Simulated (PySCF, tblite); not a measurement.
**C2H7GeN3Si: geometry, infrared bands and NMR shifts**

Aim: predict the infrared bands and NMR shifts of C2H7GeN3Si (`[SiH3]c1cnn[n]1[GeH3]`).

Programs: tblite 0.8.0 and PySCF 2.14.0, with density-fitted response routines of our own. Each step states its level of theory. These are calculated values for one molecule in the gas phase, unless marked as measured. Atoms count from 0, in the outputs and in this text.

### 1 Starting geometry

14 atoms, charge 0, multiplicity 1; geometry from: force field or distance geometry start.

Bonds of the start (Å): Si0–C1 1.86, C1–C2 1.36, C2–N3 1.36, N3–N4 1.33, N4–N5 1.32, N5–Ge6 1.87, N5–C1 1.34, Si0–H7 1.47, Si0–H8 1.47, Si0–H9 1.46, C2–H10 1.09, Ge6–H11 1.54, Ge6–H12 1.56, Ge6–H13 1.55.

### 2 Optimising the geometry with GFN2-xTB

The job: settings as JSON, then the geometry in Å.

```
{"job": {"kind": "relax", "xc": "GFN2-xTB", "basis": "xTB"}, "charge": 0, "multiplicity": 1}
Si    -1.096500    -1.338500     0.757200
C     -0.709700     0.336700     0.060100
C     -1.585800     1.354000    -0.151200
N     -0.915500     2.384800    -0.725400
N      0.345100     1.984300    -0.829500
N      0.488100     0.758400    -0.369700
Ge     2.107400    -0.179300    -0.410600
H     -2.438100    -1.304000     1.369000
H     -1.068900    -2.331000    -0.325100
H     -0.115900    -1.696400     1.785000
H     -2.657900     1.363000     0.060400
H      3.256800     0.780700    -0.775700
H      2.372500    -0.799000     0.998500
H      2.017600    -1.314100    -1.465100
```

Started as:

```sh
> OMP_NUM_THREADS=1 python probes_run.py task.json out
```

One launch serves the whole session: the jobs run in the order shown.

Standard output:

```text
step      E/eV     max force
  0    -550.83667    2.346
  1    -550.96427    0.957
  2    -550.99959    0.528
  3    -551.03232    0.487
  4    -551.04961    0.461
  5    -551.06606    0.392
  6    -551.07742    0.291
  7    -551.08557    0.258
  8    -551.09247    0.343
  9    -551.10207    0.438
 10    -551.11159    0.376
 11    -551.11802    0.200
 12    -551.12120    0.148
 13    -551.12317    0.119
 14    -551.12522    0.155
 15    -551.12790    0.180
 16    -551.13064    0.140
 17    -551.13286    0.119
 18    -551.13428    0.076
 19    -551.13512    0.076
 20    -551.13581    0.056
 21    -551.13673    0.085
 22    -551.13800    0.112
 23    -551.13932    0.106
 24    -551.14011    0.061
 25    -551.14042    0.038
 26    -551.14058    0.036
 27    -551.14076    0.044
 28    -551.14097    0.048
 29    -551.14115    0.042
 30    -551.14128    0.036
 31    -551.14141    0.040
 32    -551.14156    0.047
 33    -551.14176    0.045
 34    -551.14195    0.040
 35    -551.14207    0.025
 36    -551.14215    0.024
 37    -551.14223    0.027
 38    -551.14236    0.037
 39    -551.14256    0.050
 40    -551.14280    0.050
 41    -551.14304    0.049
 42    -551.14322    0.037
 43    -551.14335    0.029
 44    -551.14346    0.028
 45    -551.14354    0.026
 46    -551.14361    0.022
 47    -551.14368    0.025
 48    -551.14373    0.020
 49    -551.14378    0.017
 50    -551.14381    0.016
 51    -551.14384    0.015
 52    -551.14387    0.015
 53    -551.14391    0.013
 54    -551.14393    0.012
 55    -551.14396    0.017
 56    -551.14399    0.015
 57    -551.14401    0.012
 58    -551.14404    0.013
 59    -551.14407    0.019
 60    -551.14412    0.030
 61    -551.14424    0.043
 62    -551.14442    0.046
 63    -551.14462    0.039
 64    -551.14478    0.027
 65    -551.14488    0.027
 66    -551.14497    0.026
 67    -551.14513    0.039
 68    -551.14538    0.060
 69    -551.14569    0.067
 70    -551.14593    0.050
 71    -551.14606    0.023
 72    -551.14611    0.014
 73    -551.14613    0.019
 74    -551.14617    0.017
 75    -551.14625    0.019
 76    -551.14629    0.015
 77    -551.14631    0.008
```

Step by step: (not every step is listed)

| step | energy from step 0 (eV) | largest force (eV/Å) |
| --- | --- | --- |
| 0 | 0.0000 | 2.3455 |
| 1 | -0.1276 | 0.9568 |
| 2 | -0.1629 | 0.5277 |
| 3 | -0.1957 | 0.4869 |
| 4 | -0.2129 | 0.4612 |
| 5 | -0.2294 | 0.3918 |
| 6 | -0.2407 | 0.2909 |
| 7 | -0.2489 | 0.2579 |
| 8 | -0.2558 | 0.3433 |
| 14 | -0.2885 | 0.1551 |
| 20 | -0.2991 | 0.0562 |
| 26 | -0.3039 | 0.0357 |
| 32 | -0.3049 | 0.0471 |
| 38 | -0.3057 | 0.0371 |
| 44 | -0.3068 | 0.0277 |
| 50 | -0.3071 | 0.0162 |
| 56 | -0.3073 | 0.0148 |
| 62 | -0.3077 | 0.0457 |
| 68 | -0.3087 | 0.0605 |
| 72 | -0.3094 | 0.0144 |
| 73 | -0.3095 | 0.0185 |
| 74 | -0.3095 | 0.0169 |
| 75 | -0.3096 | 0.0190 |
| 76 | -0.3096 | 0.0145 |
| 77 | -0.3096 | 0.0079 |

Close pairs (by a distance rule), those that changed most:

| bond | before (Å) | after (Å) | change (Å) |
| --- | --- | --- | --- |
| Ge6–H12 | 1.562 | 1.496 | -0.066 |
| Ge6–H11 | 1.541 | 1.482 | -0.060 |
| Ge6–H13 | 1.552 | 1.495 | -0.057 |
| N3–N4 | 1.327 | 1.277 | -0.050 |
| N5–Ge6 | 1.872 | 1.837 | -0.035 |
| C1–C2 | 1.359 | 1.384 | +0.025 |
| N4–N5 | 1.317 | 1.341 | +0.024 |
| C2–H10 | 1.093 | 1.071 | -0.022 |

The next job starts from the end point, and lists it.

### 3 Harmonic vibrations with GFN2-xTB

The job: settings as JSON, then the geometry in Å.

```
{"job": {"kind": "ir", "xc": "GFN2-xTB", "basis": "xTB"}, "charge": 0, "multiplicity": 1}
Si    -1.154229    -1.428425     0.747993
C     -0.766613     0.275960     0.089989
C     -1.527122     1.413846    -0.117054
N     -0.742895     2.370113    -0.638546
N      0.440833     1.909273    -0.767939
N      0.470118     0.639682    -0.337315
Ge     2.117814    -0.167039    -0.434363
H     -2.547685    -1.427881     1.185412
H     -0.936123    -2.399774    -0.331201
H     -0.243659    -1.720982     1.862582
H     -2.566085     1.582330     0.079795
H      2.964618     0.884544    -1.045061
H      2.520591    -0.537130     0.957558
H      1.969758    -1.394991    -1.274015
```

Standard output:

```text
mode    cm-1     km/mol
  1     -15.5      0.06
  2      81.2      0.02
  3      93.6      0.86
  4     132.8      2.02
  5     175.1      1.87
  6     223.1      8.39
  7     342.3     20.25
  8     470.3      8.54
  9     514.8      5.67
 10     545.3     77.59
 11     564.7    157.93
 12     577.6    135.68
 13     655.7      5.44
 14     691.3      0.70
 15     732.1    280.20
 16     760.8    104.57
 17     778.5    197.65
 18     788.0    308.12
 19     800.3    154.48
 20     826.2    217.89
 21     830.1      2.02
 22     957.1     13.02
 23    1054.1     18.58
 24    1089.6     30.98
 25    1114.2     73.33
 26    1249.4     38.22
 27    1339.2     26.39
 28    1370.6      7.46
 29    1466.6     70.66
 30    2000.4     94.71
 31    2063.9    363.46
 32    2156.0    269.88
 33    2217.9    352.55
 34    2224.2    218.83
 35    2297.4    299.78
 36    3178.7     23.13
```

Which atoms move in the most intense modes:

| cm⁻¹ | km/mol | atoms |
| --- | --- | --- |
| 732 | 280.2 | H11 40 %, H13 27 %, H12 26 % |
| 788 | 308.1 | H8 35 %, H9 35 %, H7 14 % |
| 826 | 217.9 | H12 48 %, H13 45 % |
| 2064 | 363.5 | H13 52 %, H12 46 % |
| 2156 | 269.9 | H11 91 % |
| 2218 | 352.6 | H9 89 % |
| 2224 | 218.8 | H8 89 % |
| 2297 | 299.8 | H7 96 % |

### 4 Shielding tensors: PBE0/pcSseg-1

Settings changed since step 3:

```diff
@@ -1,2 +1,2 @@
-{"job": {"kind": "ir", "xc": "GFN2-xTB", "basis": "xTB"}, "charge": 0, "multiplicity": 1}
+{"job": {"kind": "nmr", "xc": "PBE0", "basis": "pcSseg-1"}, "charge": 0, "multiplicity": 1}
 Si    -1.154229    -1.428425     0.747993
```

Method: GIAO PBE0/pcSseg-1 NMR shielding, non-relativistic, gas phase.

Standard output:

```text
coarse grid: 56856 points
cycle   1  E = -2610.1400409406  dE =  4.737e-01  |g| = 9.016e-01  |ddm| = 3.760e+00
cycle   2  E = -2610.0923744601  dE =  4.767e-02  |g| = 9.757e-01  |ddm| = 1.109e+00
cycle   3  E = -2610.1891819621  dE = -9.681e-02  |g| = 2.727e-01  |ddm| = 8.086e-01
cycle   4  E = -2610.2041359949  dE = -1.495e-02  |g| = 8.911e-02  |ddm| = 2.648e-01
cycle   5  E = -2610.2054836121  dE = -1.348e-03  |g| = 8.758e-03  |ddm| = 6.721e-02
cycle   6  E = -2610.2054899646  dE = -6.353e-06  |g| = 6.680e-03  |ddm| = 1.261e-02
cycle   7  E = -2610.2054996149  dE = -9.650e-06  |g| = 1.413e-03  |ddm| = 6.360e-03
final grid: 117960 points
cycle   8  E = -2610.2055046626  dE =  9.857e-07  |g| = 2.570e-03  |ddm| = 3.581e-03
cycle   9  E = -2610.2055001844  dE =  4.478e-06  |g| = 5.116e-03  |ddm| = 6.330e-03
cycle  10  E = -2610.2055061283  dE = -5.944e-06  |g| = 2.563e-04  |ddm| = 4.292e-03
cycle  11  E = -2610.2055061429  dE = -1.464e-08  |g| = 3.528e-05  |ddm| = 2.580e-04
cycle  12  E = -2610.2055061432  dE = -2.410e-10  |g| = 1.575e-05  |ddm| = 3.832e-05
converged SCF energy = -2610.2055061432

GIAO shielding tensors (ppm)
atom      isotropic    diamagn.    paramagn.     s11        s22        s33       span
  0 Si     438.629     881.408    -442.780    419.079    433.586    463.221     44.141
  1 C       54.041     254.999    -200.958    -23.849     27.198    158.774    182.623
  2 C       39.448     255.167    -215.719    -44.571     51.451    111.465    156.036
  3 N     -125.796     328.401    -454.197   -369.424   -195.678    187.714    557.137
  4 N     -166.002     317.654    -483.656   -418.680   -168.036     88.710    507.390
  5 N       -0.912     332.320    -333.231   -166.844     34.576    129.533    296.376
  6 Ge    1482.020    2756.956   -1274.936   1384.243   1442.280   1619.536    235.292
  7 H       27.082      29.060      -1.978     22.763     25.811     32.672      9.909
  8 H       26.982      29.685      -2.703     23.105     26.065     31.776      8.671
  9 H       26.961      29.823      -2.862     22.842     26.608     31.434      8.592
 10 H       23.669      31.553      -7.884     21.067     22.652     27.287      6.220
 11 H       26.097      28.575      -2.479     18.315     22.080     37.896     19.580
 12 H       26.561      29.369      -2.807     19.683     22.619     37.382     17.699
 13 H       26.552      29.395      -2.844     19.589     22.749     37.317     17.728
```

It took 34 s on 1 thread of Arm Neoverse V2, shared host; peak memory 0.8 GiB.

The references, computed at this level on geometries of the same kind, shield at (ppm): ¹H TMS 31.72, ¹³C TMS 186.9, ²⁹Si TMS 349.2, ¹⁵N NH3 267.7, ⁷³Ge GeMe4 1331. Their shielding less the atom's gives the shift. The references are single molecules in the gas phase, so shifts against H2O, NH3, PH3, H3PO4 or CFCl3 are not on the usual liquid scales and can be off by tens of ppm. Atoms listed in one row are averaged.

| atoms | environment | σ (ppm) | δ (ppm) |
| --- | --- | --- | --- |
| C2 | aromatic CH next to a ring nitrogen | 39.4 | 147.5 |
| C1 | substituted aromatic carbon next to a ring nitrogen | 54.0 | 132.9 |
| H10 | hydrogen on an aromatic CH next to a ring nitrogen | 23.67 | 8.05 |
| H11, H12, H13 | hydrogen on a germanium bonded to N | 26.40 | 5.31 |
| H7, H8, H9 | hydrogen on a silicon bonded to C | 27.01 | 4.71 |
| Si0 | silicon bonded to C, 3 H | 438.6 | -89.5 |
| N4 | pyridine-type nitrogen of an azole | -166.0 | 433.7 |
| N3 | pyridine-type nitrogen of an azole | -125.8 | 393.5 |
| N5 | pyrrole-type ring nitrogen | -0.9 | 268.6 |
| Ge6 | germanium bonded to N, 3 H | 1482 | -151 |

The run also stored atomic charges by several schemes (e):

| atoms | Mulliken | IAO | Hirshfeld | ESP fit |
| --- | --- | --- | --- | --- |
| Si0 | 0.53 | 0.60 | 0.31 | 0.30 |
| C1 | -0.06 | -0.26 | -0.08 | -0.40 |
| C2 | 0.02 | -0.11 | -0.04 | 0.28 |
| N3 | -0.24 | -0.18 | -0.14 | -0.34 |
| N4 | -0.03 | -0.11 | -0.08 | -0.27 |
| N5 | -0.64 | -0.21 | -0.06 | 0.33 |
| Ge6 | 0.50 | 0.64 | 0.39 | 0.41 |

Mayer bond orders: Si0–C1 0.90, C1–C2 1.43, C2–N3 1.36, N3–N4 1.49, N4–N5 1.15, N5–Ge6 0.61, N5–C1 1.09.

Ring of atoms C1, C2, N3, N4, N5: NICS(0) -13.5, NICS(1) -14.2, NICS(1)zz -35.9 ppm (means of both faces).

Orbitals, density, ELF and potential are computed afterwards from the orbital file.

Frontier orbitals at PBE0/pcSseg-1, with the share of their density that lies nearest to each atom:

| orbital | energy (eV) | lies on |
| --- | --- | --- |
| HOMO | -7.58 | C1, C2 about 29 % each; N4 26 % |
| LUMO | -0.54 | N4 22 %; C1 22 %; N5 17 % |

ELF in a plane through or near 10 of the atoms.

Ten even steps from '0' (0.00) to '9' (1.00):
```
0000000000000000000000000000
0000000000000000000000000000
0000000000000000000000000000
0000000000000000000000000000
0000001001121000000000000000
0000167631244200000000000000
0000899990313310012210000000
0001999993951100133331000000
0001999991225200113312100000
0000277534898434517524641000
0000000002534873841259997000
0000000333885663531699998000
0000028997243048620189994000
0000069999257672397104730000
0000029995372366899400000000
0000002520277872577200000000
0000000000389971000000000000
0000000000157750000000000000
0000000000001100000000000000
0000000000000000000000000000
```
The map spans 11.6 Å across and 10.3 Å up, centred on the molecule. Atoms in the plane (x, y in Å): Si0 (-1.4, 1.4), C1 (-0.7, -0.3), C2 (-1.3, -1.6), N3 (-0.4, -2.5), N4 (0.8, -2.0), N5 (0.6, -0.6), Ge6 (2.1, 0.3), H7 (-2.9, 1.3), H10 (-2.4, -1.9), H11 (3.2, -0.7).

On the surface of density 0.002 e/bohr³ the electrostatic potential runs from -1.93 V near N3 to 1.64 V near H13.

### 5 Outcome

```
                                                              quantity                    value
                             strongest single infrared mode (GFN2-xTB)    2064 cm⁻¹, 363 km/mol
                                          zero-point energy (GFN2-xTB)            52.0 kcal/mol
                                ¹³C shifts against TMS (PBE0/pcSseg-1)         147.5, 132.9 ppm
¹H shifts against TMS (PBE0/pcSseg-1, means over atoms taken as alike)     8.05, 5.31, 4.71 ppm
                               ²⁹Si shifts against TMS (PBE0/pcSseg-1)                -89.5 ppm
                                ¹⁵N shifts against NH3 (PBE0/pcSseg-1)  433.7, 393.5, 268.6 ppm
                             ⁷³Ge shifts against GeMe4 (PBE0/pcSseg-1)                 -151 ppm
                                 surface potential, least and greatest       -1.93 V and 1.64 V
```

**Reading.** Over 77 steps the energy fell by 0.310 eV; of the close pairs, Ge6–H12 changed most, 1.562 to 1.496 Å. The lowest mode is slightly imaginary (16i cm⁻¹), a soft motion within the noise of the Hessian, so the minimum is not strictly shown. The strongest single mode, at 2064 cm⁻¹, moves mainly H13 and H12. Unscaled tight-binding wavenumbers are off by several per cent, some by more. Its intensities can rank the bands wrongly. At PBE0/pcSseg-1: The widest tensor belongs to N3: span 557 ppm, with a paramagnetic part of -454 ppm. NICS(1)zz of -36 ppm above the planar ring from C1 marks a diatropic (aromatic) ring current. At PBE0/pcSseg-1, counted by nearest atom on the grid, the HOMO lies on C1, C2 about 29 % each; N4 26 %, the LUMO on N4 22 %; C1 22 %. Spin-orbit coupling is left out, which matters for shieldings and couplings at and beside the heavy atoms.
